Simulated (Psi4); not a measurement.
# CBrF3 (bromofluoroform) at HF/STO-3G

Aim: the vertical singlet–triplet gap of CBrF3 (bromofluoroform) at HF/STO-3G, from 2 runs. 

The calculation is run with Psi4 1.11.

## Step 1: The structure to begin with

CBrF3 has 5 atoms, charge 0, and is taken as a singlet. As SMILES, `FC(F)(F)Br`. Geometry: relaxed at PBE0-D4/def2-TZVP.

Bond lengths: F1–C2 1.321 Å, C2–F3 1.321 Å, C2–F4 1.321 Å, C2–Br5 1.931 Å. Angles: F1–C2–F3 108.8°, F1–C2–F4 108.8°, F1–C2–Br5 110.1°, F3–C2–F4 108.8°, F3–C2–Br5 110.1°, F4–C2–Br5 110.1°.

## Step 2: Energy and gradient at HF/STO-3G

File cbrf3.inp:

```
memory 2.2 GB

molecule mol {
  0 1
  F      0.06991987     0.10202631     2.57469515
  C      0.07710083    -0.17650042     0.09431623
  F     -1.33002704    -2.15116973    -0.49775386
  F      2.41786678    -0.60098960    -0.66096951
  Br    -1.23486043     2.82665234    -1.51025022
  units bohr
  symmetry c1
}

set {
  reference     rhf
  puream        true
  e_convergence 1e-09
  d_convergence 1e-08
  scf_type      pk
}

E, wfn = gradient('hf/STO-3G', return_wfn=True)
oeprop(wfn, 'LOWDIN_CHARGES', 'WIBERG_LOWDIN_INDICES', 'MULLIKEN_CHARGES', title='HF')
```

Started as:

```bash
$ psi4 cbrf3.inp cbrf3.out -n 1
```

cbrf3.out, shortened:

```text
[...]
  Running in c1 symmetry.
[...]
  Nuclear repulsion =  368.321308414736336
[...]
  Multiplicity = 1
[...]
  Nalpha       = 34
  Nbeta        = 34
[...]
    Number of basis functions: 38
[...]
   @RHF iter   1: -2875.87905437511063   -2.43172e+00   1.71319e-02 DIIS/ADIIS
[...]
   @RHF iter   9: -2876.19169524619565   -2.41016e-11   8.49647e-09 DIIS
[...]
    Orbital Energies [Eh]
    ---------------------
    Doubly Occupied:
       1A   -484.497800     2A    -63.224277     3A    -57.774409
       4A    -57.771996     5A    -57.771996     6A    -26.018685
       7A    -26.018441     8A    -26.018441     9A    -11.336858
      10A     -9.170705    11A     -6.922698    12A     -6.909169
      13A     -6.909169    14A     -2.279543    15A     -2.274583
      16A     -2.274583    17A     -2.261249    18A     -2.261249
      19A     -1.663821    20A     -1.555199    21A     -1.555198
      22A     -0.965781    23A     -0.813724    24A     -0.711603
      25A     -0.711602    26A     -0.668406    27A     -0.553989
      28A     -0.553989    29A     -0.519736    30A     -0.505598
      31A     -0.505598    32A     -0.399288    33A     -0.347107
      34A     -0.347107
[...]
  @RHF Final Energy: -2876.19169524619565
   => Energetics <=
    Nuclear Repulsion Energy =            368.3213084147363361
    One-Electron Energy =               -4760.8788199495393201
    Two-Electron Energy =                1516.3658162886072205
    Total Energy =                      -2876.1916952461956498
[...]
 Multipole Moments:
 ------------------------------------------------------------------------------------
     Multipole            Electronic (a.u.)      Nuclear  (a.u.)        Total (a.u.)
 ------------------------------------------------------------------------------------
 L = 1.  Multiply by 2.5417464519 to convert [e a0] to [Debye]
 Dipole X            :         -1.8572000            1.9269298            0.0697297
 Dipole Y            :          4.2511966           -4.4108287           -0.1596321
 Dipole Z            :         -2.2713806            2.3566745            0.0852939
 Magnitude           :                                                    0.1939579
[...]
  -Total Gradient:
     Atom            X                  Y                   Z
    ------   -----------------  -----------------  -----------------
       1        0.000297483114    -0.007231411054    -0.061871822138
       2        0.015274844460    -0.034958435934     0.018673606281
       3        0.035303856631     0.049105781504     0.014946215644
       4       -0.058419927860     0.010347283430     0.019028872689
       5        0.007543743855    -0.017263218180     0.009223127680
[...]
  Mulliken Charges: (a.u.)
   Center  Symbol    Alpha    Beta     Spin     Total
       1     F     4.56851  4.56851  0.00000 -0.13702
       2     C     2.78170  2.78170  0.00000  0.43659
       3     F     4.56851  4.56851  0.00000 -0.13702
       4     F     4.56851  4.56851  0.00000 -0.13703
       5    BR    17.51276 17.51276  0.00000 -0.02552
   Total alpha = 34.00000, Total beta = 34.00000, Total charge = -0.00000
  Lowdin Charges: (a.u.)
   Center  Symbol    Alpha    Beta     Spin     Total
       1     F     4.54801  4.54801  0.00000 -0.09601
[...]
```

It took 1.6 s on 1 thread of Intel Xeon 6975P-C (Granite Rapids), shared host; peak memory 0.2 GiB.

## Step 3: The triplet at the same level

File calc.dat:

```
memory 2200 mb

molecule {
  0 3
  F      0.037000     0.053990     1.362470
  C      0.040800    -0.093400     0.049910
  F     -0.703820    -1.138350    -0.263400
  F      1.279480    -0.318030    -0.349770
  Br    -0.653460     1.495800    -0.799190
  units angstrom
  symmetry c1
}

set globals {
  basis STO-3G
  reference uhf
  puream true
  e_convergence 1e-09
  d_convergence 1e-08
  scf_type pk
  maxiter 100
}

E, wfn = gradient('hf', return_wfn=True)
oeprop(wfn, 'DIPOLE', 'MAYER_INDICES', 'LOWDIN_CHARGES')
print_variables()
```

Started as:

```bash
$ psi4 -n 1 calc.dat calc.out
```

calc.out, shortened:

```text
[...]
  Running in c1 symmetry.
[...]
  Nuclear repulsion =  368.321308079113521
[...]
  Multiplicity = 3
[...]
  Nalpha       = 35
  Nbeta        = 33
[...]
    Number of basis functions: 38
[...]
   @UHF iter   1: -2875.72529829531413   -2.27796e+00   1.05584e-02 ADIIS/DIIS
[...]
   @UHF iter  15: -2875.93554212336221   -1.81899e-12   7.00721e-09 DIIS
[...]
   @S^2 Observed:                2.002969456E+00
[...]
  @UHF Final Energy: -2875.93554212336221
   => Energetics <=
    Nuclear Repulsion Energy =            368.3213080791135212
    One-Electron Energy =               -4761.0156733129324493
    Two-Electron Energy =                1516.7588231104566603
    Total Energy =                      -2875.9355421233622110
  UHF NO Occupations:
  HONO-2 :   33  A 1.9994240
  HONO-1 :   34  A 1.0000000
[...]
  -Total Gradient:
     Atom            X                  Y                   Z
    ------   -----------------  -----------------  -----------------
       1       -0.000505155329    -0.005033828170    -0.075870813338
       2       -0.073198509320     0.174111078484    -0.093926046411
       3        0.040802563075     0.062255244143     0.015354846335
       4       -0.071701756784     0.013121292472     0.023156833775
       5        0.104602858406    -0.244453787281     0.131285179790
[...]
 Multipole Moments:
 ------------------------------------------------------------------------------------
     Multipole            Electronic (a.u.)      Nuclear  (a.u.)        Total (a.u.)
 ------------------------------------------------------------------------------------
 L = 1.  Multiply by 2.5417464519 to convert [e a0] to [Debye]
 Dipole X            :         -2.2878308            1.9269298           -0.3609011
 Dipole Y            :          5.2522891           -4.4108287            0.8414605
 Dipole Z            :         -2.8083441            2.3566745           -0.4516696
 Magnitude           :                                                    1.0209362
[...]
```

Run time: 1.5 s. Hardware: 1 thread of Intel Xeon 6975P-C (Granite Rapids), shared host; peak memory 0.2 GiB.

## Step 4: What came out

At HF/STO-3G:

```
                                        quantity           value
                           singlet: total energy  -2876.19170 Eh
                          singlet: dipole moment          0.49 D
                            singlet: HOMO energy        -9.45 eV
                            singlet: LUMO energy         8.41 eV
                          singlet: HOMO–LUMO gap        17.86 eV
               singlet: largest force on an atom      3.204 eV/Å
                           triplet: total energy  -2875.93554 Eh
                          triplet: dipole moment          2.59 D
     triplet: HOMO energy (highest over α and β)        -2.54 eV
      triplet: LUMO energy (lowest over α and β)         1.07 eV
                                   triplet: ⟨S²⟩           2.003
               triplet: largest force on an atom     15.249 eV/Å
vertical energy of the triplet above the singlet        6.970 eV
```

**Reading.** At this shape the triplet lies 6.97 eV (161 kcal/mol) above the singlet. The largest force (singlet) is 3.20 eV/Å: the shape isn't a stationary point for this species at this level. In a minimal basis such a difference can be off by several eV, whatever the method.
